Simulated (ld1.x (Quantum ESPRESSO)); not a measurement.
# Pseudopotential generation for osmium: TM, PBE

Do these settings give a usable potential? It is generated, then checked for transferability, scattering, ghosts and hardness.

Method: ld1.x (Quantum ESPRESSO) 7.5, PBE, scalar-relativistic.

## (1) Settings

Typed settings, in words:

```json
{
  "element": "osmium (Os, Z = 76)",
  "type": "norm-conserving Troullier–Martins (Kleinman–Bylander form)",
  "frozen core": "[Xe] 4f14",
  "valence charge": "8",
  "reference configuration": "5d6 6s2 6p0",
  "partial waves": "6s (bound): rc 2.25 bohr; 6p (bound, empty): rc 2.85 bohr; 5d (bound): rc 2.10 bohr",
  "local potential": "the d channel",
  "core correction": "Bessel-smoothed model core, default radius (core density twice the valence density)"
}
```

## (2) The generation run

Input file Os.in:

```
 &input
   title='Os', zed=76., rel=1, dft='PBE', iswitch=3,
   config='[Xe] 4f14 5d6 6s2 6p0',
   nld=3, rlderiv=3.10, eminld=-2.0, emaxld=5.0, deld=0.02
 /
 &inputp
   pseudotype=2, tm=.true., lloc=2,
   nlcc=.true., new_core_ps=.true.,
   file_pseudopw='Os.UPF', file_wfcaegen='ae.wfc', file_wfcncgen='nc.wfc', file_beta='beta', file_chi='chi'
 /
3
6S  1  0   2.00   0.00  2.25  2.25  0.0
6P  2  1   0.00   0.00  2.85  2.85  0.0
5D  3  2   6.00   0.00  2.10  2.10  0.0
 &test
   configts(1)='5d6 6s2 6p0'
 /
```

Started as:

```bash
$ ld1.x < Os.in > Os.out
```

What the program wrote to Os.out (without the banner and most projector matrices):

```text
     Program LD1 v.7.5
     --------------------------- All-electron run ----------------------------

     Os
     scalar relativistic calculation

     atomic number is 76.00
     dft =PBE   lsd =0 sic =0 latt =0  beta=0.20 tr2=1.0E-14
     Exchange-correlation= PBE
                           (   1   4   3   4   0   0   0)
     mesh =1275 r(mesh) =  98.91557 a.u. xmin = -7.00 dx = 0.01250
     1 Ry =  13.60569312 eV, c = 137.03599908

     n l     nl                  e(Ry)          e(Ha)          e(eV)
     1 0     1S 1( 2.00)     -5430.1462     -2715.0731    -73880.9027
     2 0     2S 1( 2.00)      -945.6987      -472.8494    -12866.8869
     2 1     2P 1( 6.00)      -823.3600      -411.6800    -11202.3830
     3 0     3S 1( 2.00)      -220.0785      -110.0393     -2994.3208
     3 1     3P 1( 6.00)      -184.1637       -92.0819     -2505.6750
     4 0     4S 1( 2.00)       -46.4449       -23.2225      -631.9155
     4 1     4P 1( 6.00)       -34.6678       -17.3339      -471.6795
     3 2     3D 1(10.00)      -144.0773       -72.0387     -1960.2717
     5 0     5S 1( 2.00)        -6.7289        -3.3645       -91.5514
     5 1     5P 1( 6.00)        -3.7366        -1.8683       -50.8392
     4 2     4D 1(10.00)       -20.0549       -10.0275      -272.8609
     4 3     4F 1(14.00)        -3.8204        -1.9102       -51.9789
     5 2     5D 1( 6.00)        -0.4597        -0.2299        -6.2549
     6 0     6S 1( 2.00)        -0.4518        -0.2259        -6.1465
     6 1     6P 1( 0.00)        -0.0933        -0.0466        -1.2693

     final scf error:  2.4E-15 reached in  25 iterations

     Etot =  -34507.716204 Ry,  -17253.858102 Ha, -469501.397054 eV

     Ekin =   38256.971299 Ry,   19128.485650 Ha,  520512.611316 eV
     Encl =  -85532.524044 Ry,  -42766.262022 Ha,-1163729.274172 eV
     Eh   =   13444.156886 Ry,    6722.078443 Ha,  182917.072883 eV
     Exc  =    -676.320346 Ry,    -338.160173 Ha,   -9201.807080 eV

     normalization and overlap integrals

     s(1S/1S) =  1.000000  <r> =   0.0177  <r2> =    0.0004  r(max) =   0.0110
     s(2S/2S) =  1.000000  <r> =   0.0749  <r2> =    0.0066  r(max) =   0.0636
     s(2P/2P) =  1.000000  <r> =   0.0673  <r2> =    0.0055  r(max) =   0.0520
     s(3S/3S) =  1.000000  <r> =   0.1939  <r2> =    0.0430  r(max) =   0.1794
     s(3P/3P) =  1.000000  <r> =   0.1945  <r2> =    0.0439  r(max) =   0.1772
     s(4S/4S) =  1.000000  <r> =   0.4318  <r2> =    0.2104  r(max) =   0.4042
     s(4P/4P) =  1.000000  <r> =   0.4594  <r2> =    0.2400  r(max) =   0.4250
     s(3D/3D) =  1.000000  <r> =   0.1762  <r2> =    0.0364  r(max) =   0.1450
     s(5S/5S) =  1.000000  <r> =   1.0059  <r2> =    1.1360  r(max) =   0.9110
     s(5P/5P) =  1.000000  <r> =   1.1696  <r2> =    1.5498  r(max) =   1.0323
     s(4D/4D) =  1.000000  <r> =   0.4890  <r2> =    0.2767  r(max) =   0.4357
     s(4F/4F) =  1.000000  <r> =   0.5565  <r2> =    0.3822  r(max) =   0.4042
     s(5D/5D) =  1.000000  <r> =   1.8168  <r2> =    3.9997  r(max) =   1.3590
     s(6S/6S) =  1.000000  <r> =   2.9803  <r2> =   10.1824  r(max) =   2.4763
     s(6P/6P) =  1.000000  <r> =   4.6965  <r2> =   26.2011  r(max) =   3.5582

     ------------------------ End of All-electron run ------------------------

     --------------------- Generating NC pseudopotential ---------------------

      Generating local pot.: lloc=2, matching radius rcloc =   2.1000

      Computing core charge for nlcc:

       r > 1.31 : true rho core
      Core charge pseudized with two Bessel functions
      Integrated core pseudo-charge :  17.33

      Wfc   6S  rcut= 2.269  Using Troullier-Martins method

      Wfc   6P  rcut= 2.841  Using Troullier-Martins method

     ------------------- End of pseudopotential generation -------------------

     [... the all-electron block is printed once more ...]


     Computing logarithmic derivative in   3.08187
     Computing logarithmic derivative in   3.08187
     Computing the partial wave expansion
     R is outside the sphere for l=    0 j= 0.00
     R is outside the sphere for l=    1 j= 0.00
       no projector for channel:   2

     ---------------------- Testing the pseudopotential ----------------------

     Os
     scalar relativistic calculation

     atomic number is 76.00   valence charge is  8.00
     dft =PBE   lsd =0 sic =0 latt =0  beta=0.20 tr2=1.0E-14
     mesh =1275 r(mesh) =  98.91557 xmin = -7.00 dx = 0.01250

     n l     nl             e AE (Ry)        e PS (Ry)    De AE-PS (Ry)
     3 2     5D   1( 6.00)       -0.45972       -0.45973        0.00000
     1 0     6S   1( 2.00)       -0.45176       -0.45176        0.00000
     2 1     6P   1( 0.00)       -0.09329       -0.09329       -0.00000

     eps = 9.7E-15  iter = 12

     Etot =  -34507.716204 Ry,  -17253.858102 Ha, -469501.397054 eV
     Etotps =   -64.618756 Ry,     -32.309378 Ha,    -879.182967 eV

     Ekin =      24.078146 Ry,      12.039073 Ha,     327.599861 eV
     Encl =     -74.741043 Ry,     -37.370522 Ha,   -1016.903696 eV
     Ehrt =      27.782806 Ry,      13.891403 Ha,     378.004333 eV
     Ecxc =     -42.781304 Ry,     -21.390652 Ha,    -582.069296 eV
     (Ecc =     -34.116090 Ry,     -17.058045 Ha,    -464.173048 eV)
     Epseu=       1.042639 Ry,       0.521320 Ha,      14.185830 eV

     ---------------------- End of pseudopotential test ----------------------
```

Run time: 1.8 s. Hardware: 1 thread of Neoverse-V2, shared host. (Generation and the later configuration tests together.)

Partial waves on a coarse radial grid (AE all-electron, PS pseudo):

| r (bohr) | 6s AE | 6s PS |
| --- | --- | --- |
| 0.143 | -0.1363 | 0.0140 |
| 0.285 | 0.1556 | 0.0290 |
| 0.428 | 0.1172 | 0.0462 |
| 0.570 | -0.1308 | 0.0666 |
| 0.713 | -0.2882 | 0.0920 |
| 0.855 | -0.3004 | 0.1234 |
| 0.998 | -0.2099 | 0.1629 |
| 1.140 | -0.0697 | 0.2108 |
| 1.283 | 0.0845 | 0.2683 |
| 1.425 | 0.2284 | 0.3331 |
| 1.568 | 0.3532 | 0.4032 |
| 1.710 | 0.4536 | 0.4726 |
| 1.853 | 0.5312 | 0.5362 |
| 1.995 | 0.5870 | 0.5877 |
| 2.138 | 0.6246 | 0.6246 |
| 2.280 | 0.6465 | 0.6465 |
| 2.423 | 0.6557 | 0.6557 |
| 2.565 | 0.6546 | 0.6546 |
| 2.708 | 0.6453 | 0.6453 |
| 2.850 | 0.6297 | 0.6297 |
| 2.992 | 0.6094 | 0.6094 |
| 3.135 | 0.5855 | 0.5855 |
| 3.278 | 0.5592 | 0.5592 |
| 3.420 | 0.5315 | 0.5315 |
| 3.563 | 0.5029 | 0.5029 |
| 3.705 | 0.4742 | 0.4742 |

## (3) Transferability test

Input file Os.test.in:

```
 &input
   title='Os', zed=76., rel=1, dft='PBE', iswitch=2,
   config='[Xe] 4f14 5d6 6s2 6p0'
 /
 &test
   file_pseudo='Os.UPF', nconf=8,
   configts(1)='5d6 6s2 6p0',
   configts(2)='5d6 6s1 6p0',
   configts(3)='5d6 6s0 6p0',
   configts(4)='5d5 6s0 6p0',
   configts(5)='5d6 6s0 6p2',
   configts(6)='5d4 6s0 6p0',
   configts(7)='5d7 6s0 6p0',
   configts(8)='5d7 6s1 6p0'
 /
```

Started as:

```bash
$ ld1.x < Os.test.in > Os.test.out
```

Os.test.out, the pseudopotential blocks, each with the warnings that came before it:

```text
     ---------------------- Testing the pseudopotential ----------------------

     Os
     scalar relativistic calculation

     atomic number is 76.00   valence charge is  8.00
     dft =PBE   lsd =0 sic =0 latt =0  beta=0.20 tr2=1.0E-14
     mesh =1275 r(mesh) =  98.91557 xmin = -7.00 dx = 0.01250

     n l     nl             e AE (Ry)        e PS (Ry)    De AE-PS (Ry)
     3 2     5D   1( 6.00)       -0.45972       -0.45973        0.00000
     1 0     6S   1( 2.00)       -0.45176       -0.45176        0.00000
     2 1     6P   1( 0.00)       -0.09329       -0.09329       -0.00000

     eps = 8.8E-15  iter = 11

     Etot =  -34507.716204 Ry,  -17253.858102 Ha, -469501.397053 eV
     Etotps =   -64.618757 Ry,     -32.309378 Ha,    -879.182973 eV

     Ekin =      24.078145 Ry,      12.039073 Ha,     327.599856 eV
     Encl =     -74.741043 Ry,     -37.370522 Ha,   -1016.903698 eV
     Ehrt =      27.782806 Ry,      13.891403 Ha,     378.004335 eV
     Ecxc =     -42.781304 Ry,     -21.390652 Ha,    -582.069296 eV
     (Ecc =     -34.116090 Ry,     -17.058045 Ha,    -464.173048 eV)
     Epseu=       1.042639 Ry,       0.521320 Ha,      14.185831 eV

     ---------------------- End of pseudopotential test ----------------------

     Warning: n=2, l=1 expected 0 nodes, found 1
     ---------------------- Testing the pseudopotential ----------------------

     Os
     [...]
     n l     nl             e AE (Ry)        e PS (Ry)    De AE-PS (Ry)
     3 2     5D   1( 6.00)       -1.03916       -1.03743       -0.00173
     1 0     6S   1( 1.00)       -0.96585       -0.96734        0.00149
     2 1     6P   1( 0.00)       -0.52175       -0.52175        0.00000

     eps = 8.7E-15  iter =  9

     Etot =  -34507.012330 Ry,  -17253.506165 Ha, -469491.820349 eV
     Etotps =   -63.913954 Ry,     -31.956977 Ha,    -869.593643 eV
     dEtot_ae =       0.703875 Ry
     dEtot_ps =       0.704803 Ry,   Delta E=      -0.000928 Ry

     [...]
     ---------------------- End of pseudopotential test ----------------------

     ---------------------- Testing the pseudopotential ----------------------

     Os
     [...]
     n l     nl             e AE (Ry)        e PS (Ry)    De AE-PS (Ry)
     3 2     5D   1( 6.00)       -1.68483       -1.68202       -0.00281
     1 0     6S   1( 0.00)       -1.52855       -1.53280        0.00425
     2 1     6P   1( 0.00)       -1.01023       -1.25966        0.24944  !

     eps = 5.5E-15  iter =  7

     Etot =  -34505.769134 Ry,  -17252.884567 Ha, -469474.905810 eV
     Etotps =   -62.667597 Ry,     -31.333799 Ha,    -852.636096 eV
     dEtot_ae =       1.947070 Ry
     dEtot_ps =       1.951159 Ry,   Delta E=      -0.004089 Ry

     [...]
     ---------------------- End of pseudopotential test ----------------------

     ---------------------- Testing the pseudopotential ----------------------

     Os
     [...]
     n l     nl             e AE (Ry)        e PS (Ry)    De AE-PS (Ry)
     3 2     5D   1( 5.00)       -2.57129       -2.58067        0.00938  !
     1 0     6S   1( 0.00)       -2.23706       -2.24252        0.00545  !
     2 1     6P   1( 0.00)       -1.62213       -1.62213        0.00000

     eps = 1.6E-15  iter =  9

     Etot =  -34503.648948 Ry,  -17251.824474 Ha, -469446.059215 eV
     Etotps =   -60.544706 Ry,     -30.272353 Ha,    -823.752696 eV
     dEtot_ae =       4.067256 Ry
     dEtot_ps =       4.074050 Ry,   Delta E=      -0.006794 Ry

     [...]
     ---------------------- End of pseudopotential test ----------------------

     BEWARE! Errors in PS-KS equations
     Warning: n=1, l=0 expected 0 nodes, found 2
     Warning: n=3, l=2 expected 0 nodes, found 1
     ---------------------- Testing the pseudopotential ----------------------

     Os
     [...]
     n l     nl             e AE (Ry)        e PS (Ry)    De AE-PS (Ry)
     3 2     5D   1( 6.00)       -0.68651       -0.00000       -0.68651  !
     1 0     6S   1( 0.00)       -0.61347       -0.61347        0.00000
     2 1     6P   1( 2.00)       -0.20604       -0.00000       -0.20604  !

     eps = 4.1E-15  iter = 88

     Etot =  -34506.947840 Ry,  -17253.473920 Ha, -469490.942921 eV
     Etotps =   -40.835240 Ry,     -20.417620 Ha,    -555.591743 eV
     dEtot_ae =       0.768365 Ry
     dEtot_ps =      23.783517 Ry,   Delta E=     -23.015152 Ry

     [...]
     ---------------------- End of pseudopotential test ----------------------

     ---------------------- Testing the pseudopotential ----------------------

     Os
     [...]
     n l     nl             e AE (Ry)        e PS (Ry)    De AE-PS (Ry)
     3 2     5D   1( 4.00)       -3.53974       -3.57339        0.03365  !
     1 0     6S   1( 0.00)       -3.00644       -3.28589        0.27945  !
     2 1     6P   1( 0.00)       -2.29967       -2.29967        0.00000

     eps = 7.2E-17  iter =  7

     Etot =  -34500.600339 Ry,  -17250.300170 Ha, -469404.580772 eV
     Etotps =   -57.474940 Ry,     -28.737470 Ha,    -781.986401 eV
     dEtot_ae =       7.115865 Ry
     dEtot_ps =       7.143816 Ry,   Delta E=      -0.027951 Ry

     [...]
     ---------------------- End of pseudopotential test ----------------------

     ---------------------- Testing the pseudopotential ----------------------

     Os
     [...]
     n l     nl             e AE (Ry)        e PS (Ry)    De AE-PS (Ry)
     3 2     5D   1( 7.00)       -0.89997       -0.89492       -0.00505  !
     1 0     6S   1( 0.00)       -0.89341       -0.89911        0.00570  !
     2 1     6P   1( 0.00)       -0.47819       -0.48347        0.00528  !

     eps = 4.0E-16  iter =  9

     Etot =  -34507.051868 Ry,  -17253.525934 Ha, -469492.358302 eV
     Etotps =   -63.945823 Ry,     -31.972911 Ha,    -870.027241 eV
     dEtot_ae =       0.664336 Ry
     dEtot_ps =       0.672934 Ry,   Delta E=      -0.008598 Ry

     [...]
     ---------------------- End of pseudopotential test ----------------------

     ---------------------- Testing the pseudopotential ----------------------

     Os
     [...]
     n l     nl             e AE (Ry)        e PS (Ry)    De AE-PS (Ry)
     3 2     5D   1( 7.00)       -0.34575       -0.34273       -0.00302
     1 0     6S   1( 1.00)       -0.39912       -0.40248        0.00336
     2 1     6P   1( 0.00)       -0.07264       -0.07439        0.00176

     eps = 8.0E-15  iter =  9

     Etot =  -34507.692899 Ry,  -17253.846450 Ha, -469501.079967 eV
     Etotps =   -64.591590 Ry,     -32.295795 Ha,    -878.813350 eV
     dEtot_ae =       0.023305 Ry
     dEtot_ps =       0.027167 Ry,   Delta E=      -0.003861 Ry

     [...]
     ---------------------- End of pseudopotential test ----------------------
```

1 test gave no usable energy difference (5d6 6s0 6p2).

Excitation and ionisation energies from 5d6 6s2 6p0, with the error of the potential. A star marks tests that logged a warning.

| valence configuration | charge | ΔE all-electron (eV) | error AE − PS (meV) |
| --- | --- | --- | --- |
| 5d6 6s1 6p0 * | +1 | 9.577 | -13 |
| 5d6 6s0 6p0 | +2 | 26.491 | -56 |
| 5d5 6s0 6p0 | +3 | 55.338 | -92 |
| 5d4 6s0 6p0 | +4 | 96.816 | -380 |
| 5d7 6s0 6p0 | +1 | 9.039 | -117 |
| 5d7 6s1 6p0 | 0 | 0.317 | -53 |

## (4) Logarithmic derivatives

Taken from the files of the generation run. The phase is arctan(r·u′/u) with u = r·R, unwrapped, with energies in Ry. A pole is an energy at which the radial function vanishes at the test radius. The pseudo phase is shifted by a multiple of π to meet the all-electron one at the reference energy. Levels narrower than the energy grid can be missing from the poles. The last column is the largest difference on the grid between −1 and +1 Ry.

```tsv
channel	radius (bohr)	reference (Ry)	poles AE	poles PS	window around the reference with phases within 0.05 rad (Ry)	largest difference near zero (rad)
s	3.08	-0.45	0.67	0.65	below 2.2	0.005
p	3.08	-0.09	1.91	-0.65, 1.95	-0.6 to 3.8	3.097
d	3.08	-0.46	-0.25, 4.12	-0.25, 4.09	the whole range	0.001
```

Phases (rad) along the scan:

```
E (Ry)    p AE    p PS    d AE    d PS
 -2.00   1.316   4.450   1.333   1.333
 -1.52   1.268   4.399   1.287   1.287
 -1.04   1.186   4.308   1.177   1.177
 -0.56   1.006   1.047  -0.278  -0.278
 -0.08   0.403   0.403  -1.680  -1.680
  0.40  -0.884  -0.870  -1.840  -1.840
  0.88  -1.327  -1.317  -2.017  -2.018
  1.36  -1.479  -1.472  -2.464  -2.469
  1.84  -1.561  -1.556  -3.700  -3.712
  2.32  -1.619  -1.617  -4.330  -4.335
  2.80  -1.672  -1.675  -4.527  -4.529
  3.28  -1.733  -1.746  -4.620  -4.623
  3.76  -1.821  -1.869  -4.679  -4.681
  4.24  -2.002  -2.225  -4.723  -4.726
  4.72  -2.604  -3.697  -4.762  -4.766
```

## (5) Plane-wave convergence, by spherical Bessel functions

This step uses the generator's waves and projectors in a separate script. Basis: spherical Bessel functions vanishing at 20 bohr, q² up to the cutoff; potential fixed at the reference.

All-electron valence levels (Ry): 6s -0.4518, 6p -0.0933, 5d -0.4597. The lowest levels of each channel (Ry) by cutoff; the last column sums, over occupied levels, occupation times the distance from the level at 400 Ry. A positive value at high cutoff is not a bound level.

| cutoff (Ry) | s #1 | s #2 | p #1 | p #2 | d #1 | f #1 | Σ f·Δε (mRy) |
| --- | --- | --- | --- | --- | --- | --- | --- |
| 8 | -1.6374 | -0.4441 | -0.0932 | 0.0520 | -0.0511 | 0.1127 | 2466.8 |
| 12 | -3.0973 | -0.4482 | -0.0933 | 0.0519 | -0.2169 | 0.1127 | 1464.3 |
| 15 | -3.5308 | -0.4500 | -0.1801 | -0.0932 | -0.2952 | 0.1127 | 990.8 |
| 21 | -3.9627 | -0.4515 | -0.5300 | -0.0933 | -0.4185 | 0.1127 | 247.9 |
| 25 | -3.9995 | -0.4516 | -0.6223 | -0.0933 | -0.4401 | 0.1127 | 118.4 |
| 35 | -4.0129 | -0.4517 | -0.6616 | -0.0933 | -0.4589 | 0.1127 | 5.2 |
| 40 | -4.0131 | -0.4517 | -0.6628 | -0.0933 | -0.4596 | 0.1127 | 0.8 |
| 50 | -4.0137 | -0.4517 | -0.6630 | -0.0933 | -0.4597 | 0.1127 | 0.4 |
| 400 | -4.0140 | -0.4518 | -0.6635 | -0.0933 | -0.4597 | 0.1127 | 0.0 |

The sum stays within 10 mRy from 35 Ry and within 1 mRy from 40 Ry. The sum leaves out empty levels, which can need more. Ghost test: ghost states, bound below the all-electron valence or empty levels of the same l: s at -54.6 eV, p at -9.0 eV.

## (6) Results

```
                                                quantity                                        value
               cutoffs for 10 and 1 mRy, occupied levels                              35 Ry and 40 Ry
                                            bound ghosts                s at -54.61 eV, p at -9.03 eV
                            largest test error (AE − PS)  -380 meV, for 5d4 6s0 6p0 (1 test unsolved)
largest phase difference near zero energy, channels read                                    3.097 rad
```

A bound ghost (s, p) makes it unfit for use: electrons can fall into a state that the atom doesn't have. The worst unpolarised test, 5d4 6s0 6p0, is off by 380 meV on 96.8 eV; by total energies transferability rates as poor. That test lies far up in energy; among those under 40 eV, nearer to bonding, the largest error is 117 meV. Of the tests 1 gave no usable energy difference, which is a warning in itself. By its cutoff, 35 Ry for the looser tolerance, it is soft on the atom at that tolerance. The slowest occupied level is 5d: taken alone it needs 35 Ry to come within 1 mRy, against 18 Ry for 6s. Of the channels read, p scatters worst near zero energy, by up to 3.10 rad. A step near π is an extra or missing state, not a misfit of shape. The pseudo curves have a pole with no partner nearby in the atom's: p at -0.65 Ry. All of this concerns the isolated atom, not yet a solid.
